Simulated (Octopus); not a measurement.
# A workflow on CH3FSn (SMILES [CH3][Sn][F]), part 2 of 4

Octopus 16.4. Earlier steps stand in the parts before.

## Step 3: Energy and forces at PZ81 LDA (scalar, in the pseudopotentials, pseudodojo_pbe potentials, box margin 4 angstrom, extra states 0, grid spacing 0.195002 angstrom, mix field default) (run 2)

Run with:

```console
$ OMP_NUM_THREADS=1 octopus > gs.log
```

Output:

```text
Version                : 16.4
************************** Calculation Mode **************************
Input: [CalculationMode = gs]
Input: [SpinComponents = unpolarized]
******************************* Space ********************************
Octopus will run in 3 dimension(s).
Octopus will treat the system as periodic in 0 dimension(s).
Input: [AllElectronType = no]
Input: [PseudopotentialSet = pseudodojo_pbe]
Reading Coordinates from Coordinates block
****************************** Species *******************************
  Species 'C'
    type             : pseudopotential
    file format      : UPF2
    valence charge   : 4.0
    atomic number    :   6
    form on file     : kleinman-bylander
    lmax             : 1
    llocal           : -1
    projectors per l : 2
    total projectors : 4
    application form : kleinman-bylander
    orbitals         :  4
    bound orbitals   :  4
  Species 'Sn'
    type             : pseudopotential
    file format      : UPF2
    valence charge   : 14.0
    atomic number    :  50
    form on file     : kleinman-bylander
    lmax             : 2
    llocal           : -1
    projectors per l : 2
    total projectors : 6
    application form : kleinman-bylander
    orbitals         :  9
    bound orbitals   :  9
  Species 'F'
    type             : pseudopotential
    file format      : UPF2
    valence charge   : 7.0
    atomic number    :   9
    form on file     : kleinman-bylander
    lmax             : 2
    llocal           : -1
    projectors per l : 2
    total projectors : 6
    application form : kleinman-bylander
    orbitals         :  4
    bound orbitals   :  4
  Species 'H'
    type             : pseudopotential
    file format      : UPF2
    valence charge   : 1.0
    atomic number    :   1
    form on file     : kleinman-bylander
    lmax             : 1
    llocal           : -1
    projectors per l : 2
    total projectors : 4
    application form : kleinman-bylander
    orbitals         :  1
    bound orbitals   :  1
***************************** Symmetries *****************************
Symmetry elements :
Symmetry group    : C1
Input: [CurvMethod = curv_affine]
Input: [DerivativesStencil = stencil_star]
Input: [SmearingFunction = semiconducting]
Input: [SymmetrizeDensity = no]
******************************* States *******************************
Total electronic charge  =       28.000
Number of states         =       14
States block-size        =        4
************************** Parallelization ***************************
Info: Octopus will run in *serial*
******************************** Grid ********************************
Simulation Box:
  Type = minimum
  Radius  [A] =   4.000
Main mesh:
  Spacing [A] = ( 0.195, 0.195, 0.195)    volume/point [A^3] =      0.00742
  # inner mesh =      77423
  # total mesh =     112244
  Grid Cutoff [eV] =   988.884100    Grid Cutoff [Ry] =    72.681647
Input: [StatesPack = yes]
** Warning:
**   The XCFunctional that you selected does not match the one used
**   to generate the pseudopotentials.
Input: [StatesOrthogonalization = cholesky_serial]
**************************** Theory Level ****************************
Input: [TheoryLevel = kohn_sham]
Exchange-correlation:
  Exchange
    Slater exchange (LDA)
  Correlation
    Perdew & Zunger (Modified) (LDA)
****************************** Hartree *******************************
Input: [DressedOrbitals = no]
The chosen Poisson solver is 'interpolating scaling functions'
Input: [FilterPotentials = filter_TS]
Info: Pseudopotential for C
  Radii for localized parts:
    local part     =  1.1 A
    non-local part =  1.1 A
    orbitals       =  4.8 A
Info: Pseudopotential for Sn
  Radii for localized parts:
    local part     =  1.1 A
    non-local part =  1.6 A
    orbitals       =  6.2 A
Info: Pseudopotential for F
  Radii for localized parts:
    local part     =  1.1 A
    non-local part =  1.3 A
    orbitals       =  3.5 A
Info: Pseudopotential for H
  Radii for localized parts:
    local part     =  1.1 A
    non-local part =  0.8 A
    orbitals       =  4.6 A
Input: [RelativisticCorrection = non_relativistic]
Input: [DFTULevel = dft_u_none]
Input: [MagneticConstrain = 0]
****************** Approximate memory requirements *******************
Mesh
  global  :       0.9 MiB
  local   :       3.4 MiB
  total   :       4.3 MiB
States
  real    :      12.0 MiB (par_kpoints + par_states + par_domains)
  complex :      24.0 MiB (par_kpoints + par_states + par_domains)
Info: Generating external potential
      done.
Input: [InteractionTiming = timing_exact]
Info: Octopus initialization completed.
Info: Starting calculation mode.
Info: Allocating ground state wave-functions
      Block       1 contains       4 states:       1 -       4
      Block       2 contains       4 states:       5 -       8
      Block       3 contains       4 states:       9 -      12
      Block       4 contains       2 states:      13 -      14
Info: Ground-state allocation done.
**************************** Eigensolver *****************************
Input: [Eigensolver = cg]
Input: [Preconditioner = pre_filter]
Input: [PreconditionerFilterFactor = 0.5000]
Input: [SubspaceDiagonalization = standard]
Input: [MixField = potential] (what to mix during SCF cycles)
Input: [MixingScheme = broyden]
Info: Mixing uses    4 steps and restarts after   20 steps.
Input: [LCAOStart = lcao_states]
Input: [LCAOScaleFactor = 1.000]
Input: [LCAOMaximumOrbitalRadius = 10.58 A]
Info: Double-precision storage for     6 extra orbitals will be allocated.
Info: Unnormalized total charge =     27.991045
Info: Renormalized total charge =     28.000000
Info: Setting up Hamiltonian.
Info: Performing initial LCAO calculation with     20 orbitals.
Info: Getting Hamiltonian matrix elements.
Eigenvalues [eV]
 #st  Spin   Eigenvalue      Occupation
   1   --   -31.447893       2.000000
   2   --   -26.364466       2.000000
   3   --   -26.245990       2.000000
   4   --   -26.162614       2.000000
   5   --   -26.025678       2.000000
   6   --   -25.903483       2.000000
   7   --   -20.979897       2.000000
   8   --   -14.198322       2.000000
   9   --   -13.564243       2.000000
  10   --   -13.468697       2.000000
  11   --   -12.435800       2.000000
  12   --   -12.408861       2.000000
  13   --   -11.554293       2.000000
  14   --    -7.756224       2.000000
Info: Ground-state restart information will be written to 'restart/gs'.
Info: SCF using real wavefunctions.
Info: Starting SCF iteration.
*********************** SCF CYCLE ITER #    1 ************************
 etot  = -3.15795627E+03 abs_ev   =  7.37E+00 rel_ev   =  1.35E-02
 ediff =        1.16E+02 abs_dens =  4.11E+00 rel_dens =  1.47E-01
Converged eigenvectors: 0
#  State  Eigenvalue [eV]  Occupation    Error
      1      -31.490023    2.000000   ( 1.3E-02)
      2      -26.399889    2.000000   ( 1.4E-02)
      3      -26.272667    2.000000   ( 1.2E-02)
      4      -26.186383    2.000000   ( 1.1E-02)
      5      -26.040787    2.000000   ( 8.3E-03)
      6      -25.919131    2.000000   ( 7.6E-03)
      7      -21.831729    2.000000   ( 8.5E-02)
      8      -14.574876    2.000000   ( 6.1E-02)
      9      -14.340754    2.000000   ( 7.7E-02)
     10      -14.277205    2.000000   ( 6.3E-02)
     11      -12.568145    2.000000   ( 3.6E-02)
     12      -12.530817    2.000000   ( 2.7E-02)
     13      -11.814920    2.000000   ( 3.9E-02)
     14       -7.952443    2.000000   ( 5.0E-02)
                                                                     ^
*********************** SCF CYCLE ITER #    2 ************************
 etot  = -3.07015115E+03 abs_ev   =  4.21E+01 rel_ev   =  8.39E-02
 ediff =        3.23E+00 abs_dens =  1.47E+00 rel_dens =  5.23E-02
Converged eigenvectors: 0
#  State  Eigenvalue [eV]  Occupation    Error
      1      -28.760002    2.000000   ( 2.9E-02)
      2      -26.670305    2.000000   ( 7.3E-03)
      3      -26.647151    2.000000   ( 1.3E-02)
      4      -26.447574    2.000000   ( 1.0E-02)
      5      -26.399244    2.000000   ( 5.3E-03)
      6      -25.929294    2.000000   ( 9.8E-03)
      7      -18.717486    2.000000   ( 2.0E-02)
      8      -12.649793    2.000000   ( 3.5E-02)
      9      -11.584493    2.000000   ( 3.2E-02)
     10      -11.468705    2.000000   ( 1.8E-02)
     11       -9.833883    2.000000   ( 2.0E-02)
     12       -9.733523    2.000000   ( 2.5E-02)
     13       -9.440661    2.000000   ( 2.9E-02)
     14       -6.858542    2.000000   ( 2.4E-02)
                                                                     ^
[eigenvalue tables of the cycles between left out]
*********************** SCF CYCLE ITER #    3 ************************
 etot  = -3.01917109E+03 abs_ev   =  2.36E+01 rel_ev   =  4.93E-02
 ediff =        1.87E+00 abs_dens =  9.33E-01 rel_dens =  3.33E-02
*********************** SCF CYCLE ITER #    4 ************************
 etot  = -3.03031698E+03 abs_ev   =  1.93E+00 rel_ev   =  4.01E-03
 ediff =        4.10E-01 abs_dens =  3.32E-01 rel_dens =  1.19E-02
*********************** SCF CYCLE ITER #    5 ************************
 etot  = -3.01750254E+03 abs_ev   =  9.25E+00 rel_ev   =  1.96E-02
 ediff =        4.71E-01 abs_dens =  1.32E-01 rel_dens =  4.70E-03
*********************** SCF CYCLE ITER #    6 ************************
 etot  = -3.01869358E+03 abs_ev   =  1.46E+00 rel_ev   =  3.09E-03
 ediff =        4.38E-02 abs_dens =  2.98E-02 rel_dens =  1.06E-03
*********************** SCF CYCLE ITER #    7 ************************
 etot  = -3.01902809E+03 abs_ev   =  8.87E-02 rel_ev   =  1.87E-04
 ediff =        1.23E-02 abs_dens =  1.30E-02 rel_dens =  4.65E-04
*********************** SCF CYCLE ITER #    8 ************************
 etot  = -3.01884427E+03 abs_ev   =  9.75E-02 rel_ev   =  2.06E-04
 ediff =        6.76E-03 abs_dens =  3.22E-03 rel_dens =  1.15E-04
*********************** SCF CYCLE ITER #    9 ************************
 etot  = -3.01896776E+03 abs_ev   =  9.13E-02 rel_ev   =  1.93E-04
 ediff =        4.54E-03 abs_dens =  1.50E-03 rel_dens =  5.37E-05
*********************** SCF CYCLE ITER #   10 ************************
 etot  = -3.01898728E+03 abs_ev   =  1.79E-02 rel_ev   =  3.79E-05
 ediff =        7.17E-04 abs_dens =  5.93E-04 rel_dens =  2.12E-05
*********************** SCF CYCLE ITER #   11 ************************
 etot  = -3.01897124E+03 abs_ev   =  6.16E-03 rel_ev   =  1.30E-05
 ediff =        5.89E-04 abs_dens =  3.25E-04 rel_dens =  1.16E-05
*********************** SCF CYCLE ITER #   12 ************************
 etot  = -3.01897208E+03 abs_ev   =  2.58E-04 rel_ev   =  5.46E-07
 ediff =        3.06E-05 abs_dens =  1.25E-04 rel_dens =  4.45E-06
*********************** SCF CYCLE ITER #   13 ************************
 etot  = -3.01896914E+03 abs_ev   =  2.01E-03 rel_ev   =  4.24E-06
 ediff =        1.08E-04 abs_dens =  7.04E-05 rel_dens =  2.51E-06
*********************** SCF CYCLE ITER #   14 ************************
 etot  = -3.01896778E+03 abs_ev   =  3.98E-04 rel_ev   =  8.41E-07
 ediff =        4.97E-05 abs_dens =  3.84E-05 rel_dens =  1.37E-06
*********************** SCF CYCLE ITER #   15 ************************
 etot  = -3.01896865E+03 abs_ev   =  3.09E-04 rel_ev   =  6.54E-07
 ediff =        3.19E-05 abs_dens =  1.73E-05 rel_dens =  6.19E-07
Converged eigenvectors: 0
#  State  Eigenvalue [eV]  Occupation    Error
      1      -27.820375    2.000000   ( 3.0E-07)
      2      -26.112088    2.000000   ( 2.1E-07)
      3      -25.965330    2.000000   ( 2.2E-07)
      4      -25.796843    2.000000   ( 8.9E-07)
      5      -25.668657    2.000000   ( 1.0E-06)
      6      -25.134762    2.000000   ( 7.8E-07)
      7      -16.902324    2.000000   ( 6.1E-07)
      8      -11.765099    2.000000   ( 2.5E-07)
      9       -9.831172    2.000000   ( 2.2E-07)
     10       -9.773237    2.000000   ( 1.7E-07)
     11       -8.772489    2.000000   ( 1.5E-07)
     12       -8.748603    2.000000   ( 2.6E-07)
     13       -8.412302    2.000000   ( 2.2E-07)
     14       -5.750690    2.000000   ( 1.1E-06)
                                                                     ^
*********************** SCF CYCLE ITER #   16 ************************
 etot  = -3.01896875E+03 abs_ev   =  6.80E-05 rel_ev   =  1.44E-07
 ediff =        3.56E-06 abs_dens =  3.70E-06 rel_dens =  1.32E-07
Converged eigenvectors: 1
#  State  Eigenvalue [eV]  Occupation    Error
      1      -27.820379    2.000000   ( 8.7E-08)
      2      -26.112093    2.000000   ( 1.8E-07)
      3      -25.965335    2.000000   ( 8.6E-08)
      4      -25.796848    2.000000   ( 4.5E-07)
      5      -25.668661    2.000000   ( 9.0E-07)
      6      -25.134766    2.000000   ( 5.4E-07)
      7      -16.902324    2.000000   ( 3.8E-07)
      8      -11.765101    2.000000   ( 7.8E-08)
      9       -9.831170    2.000000   ( 8.9E-08)
     10       -9.773237    2.000000   ( 1.2E-07)
     11       -8.772491    2.000000   ( 9.0E-08)
     12       -8.748605    2.000000   ( 8.3E-08)
     13       -8.412304    2.000000   ( 7.6E-08)
     14       -5.750689    2.000000   ( 3.9E-07)
                                                                     ^
Info: SCF converged in   16 iterations
** Warning:
**   Some of the states are not fully converged!
Info: Number of matrix-vector products:       3008
Octopus emitted 2 warnings.
```

It took 17 s on 1 thread of Intel Xeon Platinum 8488C (Sapphire Rapids), shared host; peak memory 0.1 GiB.

Runs 3 to 4 aren't shown in full; the table further down has their settings and results.

(Part 2 of 4 ends here.)
